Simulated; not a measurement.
# ScMo3: from a guess to a relaxed structure, part 3 of 3

The task: take a trial cell of ScMo3 to zero force and stress, then test the end with a random kick.

DFT PBE, scalar-relativistic, plane waves, PAW. The steps go on from the part before.

### Step 8. Kicked and relaxed without symmetry

Atoms are moved at random (σ = 0.05 Å a coordinate) and the cell is strained at random (σ = 1.5 % a component).

Contents of input.yaml:

```yaml
crystal:
  lattice:
    - [-3.1871931537, -0.0328237028, -3.1124241129]
    - [-3.1860526869, -3.1769064748, -0.0339641696]
    - [-6.4298769515, 3.268642222, 3.2007384598]
  atoms:
    - { symbol: Sc, position: [0.484366895, 0.5107357405, 0.5051643194] }
    - { symbol: Sc, position: [0.9892006755, 1.0037922957, 0.0106775736] }
    - { symbol: Mo, position: [0.6396671508, 0.6386702956, 0.1074568925] }
    - { symbol: Mo, position: [0.1386946812, 0.117725355, 0.6196315513] }
    - { symbol: Mo, position: [0.8890496225, 0.8749731601, 0.3595499702] }
    - { symbol: Mo, position: [0.3707576156, 0.3743968587, 0.8812591815] }
    - { symbol: Mo, position: [0.2410744268, 0.2417422673, 0.2594041192] }
    - { symbol: Mo, position: [0.7471889327, 0.737964027, 0.7568563922] }
basis:
  ecutwfc: 420
kpoints:
  mp_grid: { grid: [6, 6, 6] }
hamiltonian:
  xc: pbe
scf:
  occupations: { method: gaussian, width: 0.2 }
  lower_state_search: "off"
output:
  forces: true
  stress: true
  eigenvalues: true
relax:
  adjacent_minimum: "off"
  f_tol: 0.025
  max_steps: 60
  cell: { stress_tol: 0.25 }
```

Run with:

```sh
$ dft run input.yaml --threads 1 --pin off --max-ram 2560MiB --backend cpu --events-out ev --progress --plain --runs-dir out
```

The log of the run:

```text
Warning: RAYON_NUM_THREADS=1 ignored (pool sized by the plan → 1); use --threads N
Engine: dft, x86_64-unknown-linux-gnu
Pseudopotentials: kind: paw
Pseudopotential: Sc, paw, valence charge 11, recommended cutoff 420 eV (normal), Sc.paw
Pseudopotential: Mo, paw, valence charge 14, recommended cutoff 420 eV (normal), Mo.paw
Functional definition: PBE
  parameter kappa = 0.804
  parameter beta = 0.06672455060314922
  exchange = pbe_x(kappa = kappa, mu = beta*pi^2/3)
  correlation = pbe_c(beta = beta)
Crystal: 8 atoms, lattice volume = 127.704 Å³
Basis set: ecut = 420 eV, 2497 PW (Γ), exchange–correlation on 60×64×108 points (8 copies of the dense FFT grid, shifted against one another)
Bands: 64, of which v1, the nominal top of the filled ones, is band 53 counted from 1 (52 counted from 0)
Symmetry: 1 space group operations
Space group: P1 (ITA 1), of the structure as read, at distance tolerance 5.0e-5 Å
k-points: 112 of 216 (time reversal used)
Non-local potential: Sc, projectors of the file, l = 0: 3, l = 1: 2, l = 2: 3, l = 3: 1
Non-local potential: Mo, projectors of the file, l = 0: 3, l = 1: 2, l = 2: 2, l = 3: 1
PAW form: soft (Blöchl's): semilocal exchange-correlation on the pseudo side does not see the compensation charge
PAW one-centre angular grid: Sc, 590 points (default); XC on 64 Gauss nodes
PAW one-centre angular grid: Mo, 590 points (default); XC on 64 Gauss nodes
Initial density: superposition of atomic densities (neutral atoms: chi_scale 0, normalization atom), corrected by the library's trained network
Initial wavefunctions: pseudopotential atomic-orbital guess
Functional: x = pbe(κ = 0.804, μ = 0.2195149727645171), c = pbe(β = 0.06672455060314922)
SCF iter   1: F=—  HF=-34006.192171 eV  |F-HF|=—  |Δ(HF+E_count)|=         —  Δρ=5.53e-3  dr2=4.85e-2  ethr=1.77e-3  ⟨swp⟩=4.6  Hψ=22717  notcnv=0
preconditioner: auto → Kerker (q_TF=auto, 2.645 Å⁻¹)  [metal: Δε(μ)=0.007 eV  Ē_g=3.817 eV  σ=0.200 eV  W_gap=0.02  n_scr=36 (ndim 8)  ℏωp=21.3 eV  f_vac=0.000  D(μ)=8.17/eV (n_scr^D=92)]
SCF iter   2: F=—  HF=-34006.191165 eV  |F-HF|=—  |Δ(HF+E_count)|=   1.01e-3  Δρ=2.83e-3  dr2=1.14e-2  ethr=4.57e-5  ⟨swp⟩=1.9  Hψ=8878  notcnv=0
SCF iter   3: F=—  HF=-34006.190212 eV  |F-HF|=—  |Δ(HF+E_count)|=   9.53e-4  Δρ=4.09e-4  dr2=1.94e-4  ethr=1.07e-5  ⟨swp⟩=2.0  Hψ=9063  notcnv=0
SCF iter   4: F=—  HF=-34006.190198 eV  |F-HF|=—  |Δ(HF+E_count)|=   1.33e-5  Δρ=8.12e-5  dr2=7.97e-6  ethr=1.83e-7  ⟨swp⟩=2.1  Hψ=9622  notcnv=0
SCF iter   5: F=—  HF=-34006.190216 eV  |F-HF|=—  |Δ(HF+E_count)|=   1.73e-5  Δρ=2.06e-5  dr2=4.37e-7  ethr=7.52e-9  ⟨swp⟩=2.8  Hψ=12397  notcnv=0
SCF iter   6: F=-34006.190216 eV  HF=-34006.190216 eV  |F-HF|=4.81e-9  |Δ(HF+E_count)|=   1.82e-8  Δρ=4.50e-6  dr2=1.78e-8  ethr=9.43e-11  ⟨swp⟩=8.7  Hψ=25868  notcnv=0
SCF 1 converged in 6 iterations: F = -34006.190216 eV  dr2 = 1.78e-8
relax step   1: F+E_penalty+E_count = -34006.19021575 eV  Δ(F+E_penalty+E_count) = +0.000e0 eV  max|allowed force component| = 1.321e0 eV/Å  Δτ_max = 0.0000 Å  P = +9.296 GPa  Ω = 127.704 Å³  (6 SCF iters, dr2 threshold 1.00e-7 eV, accepted)
Crystal: 8 atoms, lattice volume = 137.087 Å³
Basis set: ecut = 420 eV, 2713 PW (Γ), exchange–correlation on 60×64×108 points (8 copies of the dense FFT grid, shifted against one another)
Initial density: handed on by an earlier stage of this run
Initial wavefunctions: those handed on with the density
iter 1 solved again at ethr=8.57e-4 eV; its pass at ethr=3.10e-3 eV (dr2=9.08e-1 eV) is discarded
SCF iter   1: F=—  HF=-34006.806392 eV  |F-HF|=—  |Δ(HF+E_count)|=         —  Δρ=1.94e-2  dr2=9.04e-1  ethr=8.57e-4  ⟨swp⟩=1.0  Hψ=36601  notcnv=0
preconditioner: auto → Kerker (q_TF=auto, 2.614 Å⁻¹)  [metal: Δε(μ)=0.001 eV  Ē_g=3.543 eV  σ=0.200 eV  W_gap=0.00  n_scr=36 (ndim 8)  ℏωp=20.6 eV  f_vac=0.000  D(μ)=9.42/eV (n_scr^D=110)]
SCF iter   2: F=—  HF=-34006.726999 eV  |F-HF|=—  |Δ(HF+E_count)|=   7.94e-2  Δρ=1.08e-2  dr2=2.45e-1  ethr=8.53e-4  ⟨swp⟩=1.3  Hψ=7255  notcnv=0
SCF iter   3: F=—  HF=-34006.697332 eV  |F-HF|=—  |Δ(HF+E_count)|=   2.97e-2  Δρ=1.93e-3  dr2=6.16e-3  ethr=2.31e-4  ⟨swp⟩=2.2  Hψ=8516  notcnv=0
SCF iter   4: F=—  HF=-34006.696542 eV  |F-HF|=—  |Δ(HF+E_count)|=   7.90e-4  Δρ=3.97e-4  dr2=2.41e-4  ethr=5.81e-6  ⟨swp⟩=2.0  Hψ=9539  notcnv=0
SCF iter   5: F=—  HF=-34006.696511 eV  |F-HF|=—  |Δ(HF+E_count)|=   3.15e-5  Δρ=9.41e-5  dr2=1.35e-5  ethr=2.27e-7  ⟨swp⟩=2.0  Hψ=10259  notcnv=0
SCF iter   6: F=-34006.696510 eV  HF=-34006.696510 eV  |F-HF|=1.34e-7  |Δ(HF+E_count)|=   6.44e-7  Δρ=1.96e-5  dr2=5.13e-7  ethr=7.55e-10  ⟨swp⟩=6.3  Hψ=32449  notcnv=0
SCF 2 converged in 6 iterations: F = -34006.696510 eV  dr2 = 5.13e-7
relax step   2: F+E_penalty+E_count = -34006.69651010 eV  Δ(F+E_penalty+E_count) = -5.063e-1 eV  max|allowed force component| = 3.289e-1 eV/Å  Δτ_max = 0.1559 Å  P = -5.304 GPa  Ω = 137.087 Å³  energy of the carried Pulay correction = -2.574e-3 eV  (6 SCF iters, dr2 threshold 8.00e-7 eV, accepted)
Crystal: 8 atoms, lattice volume = 132.702 Å³
Basis set: ecut = 420 eV, 2591 PW (Γ), exchange–correlation on 60×64×108 points (8 copies of the dense FFT grid, shifted against one another)
iter 1 solved again at ethr=1.28e-4 eV; its pass at ethr=3.10e-3 eV (dr2=1.36e-1 eV) is discarded
SCF iter   1: F=—  HF=-34006.819022 eV  |F-HF|=—  |Δ(HF+E_count)|=         —  Δρ=7.02e-3  dr2=1.37e-1  ethr=1.28e-4  ⟨swp⟩=1.2  Hψ=31661  notcnv=0
preconditioner: auto → Kerker (q_TF=auto, 2.628 Å⁻¹)  [metal: Δε(μ)=0.002 eV  Ē_g=3.662 eV  σ=0.200 eV  W_gap=0.01  n_scr=36 (ndim 8)  ℏωp=20.9 eV  f_vac=0.000  D(μ)=9.02/eV (n_scr^D=110)]
SCF iter   2: F=—  HF=-34006.804181 eV  |F-HF|=—  |Δ(HF+E_count)|=   1.48e-2  Δρ=3.51e-3  dr2=3.08e-2  ethr=1.28e-4  ⟨swp⟩=1.9  Hψ=7429  notcnv=0
SCF iter   3: F=—  HF=-34006.800120 eV  |F-HF|=—  |Δ(HF+E_count)|=   4.06e-3  Δρ=7.10e-4  dr2=6.63e-4  ethr=2.91e-5  ⟨swp⟩=2.0  Hψ=9364  notcnv=0
SCF iter   4: F=—  HF=-34006.800036 eV  |F-HF|=—  |Δ(HF+E_count)|=   8.44e-5  Δρ=1.34e-4  dr2=2.65e-5  ethr=6.26e-7  ⟨swp⟩=2.0  Hψ=9753  notcnv=0
SCF iter   5: F=—  HF=-34006.800034 eV  |F-HF|=—  |Δ(HF+E_count)|=   1.60e-6  Δρ=2.85e-5  dr2=1.25e-6  ethr=2.50e-8  ⟨swp⟩=2.0  Hψ=10131  notcnv=0
```

It took 9.4 min on 1 thread of Intel Xeon at 2.50GHz (Skylake/Cascade Lake), shared host.

Time ran out before the run ended; nothing from it is used below.

### Step 9. Summary of results

The summary covers parts 1 to 3. Changes of volume or cell count from the first structure of part 1.

| quantity | value |
| --- | --- |
| symmetry at the end (tolerance 0.05 Å) | space group Fm-3m (No. 225) |
| conventional cell | a = 6.425 Å, b = 6.425 Å, c = 6.425 Å, α = 90.00°, β = 90.00°, γ = 90.00° |
| volume | 16.58 Å³/atom |
| energy over the elements | +0.13 eV/atom |
| gap on the mesh | none (metal) |

**Reading.** The space group Fm-3m (No. 225) is kept, and the volume per atom shrinks by 13.9 % from the first guess. The formation energy is positive, so the separate elements lie lower. No finished test with a distortion of lower symmetry is shown, so the end may be a saddle point. Other magnetic orders were not searched.
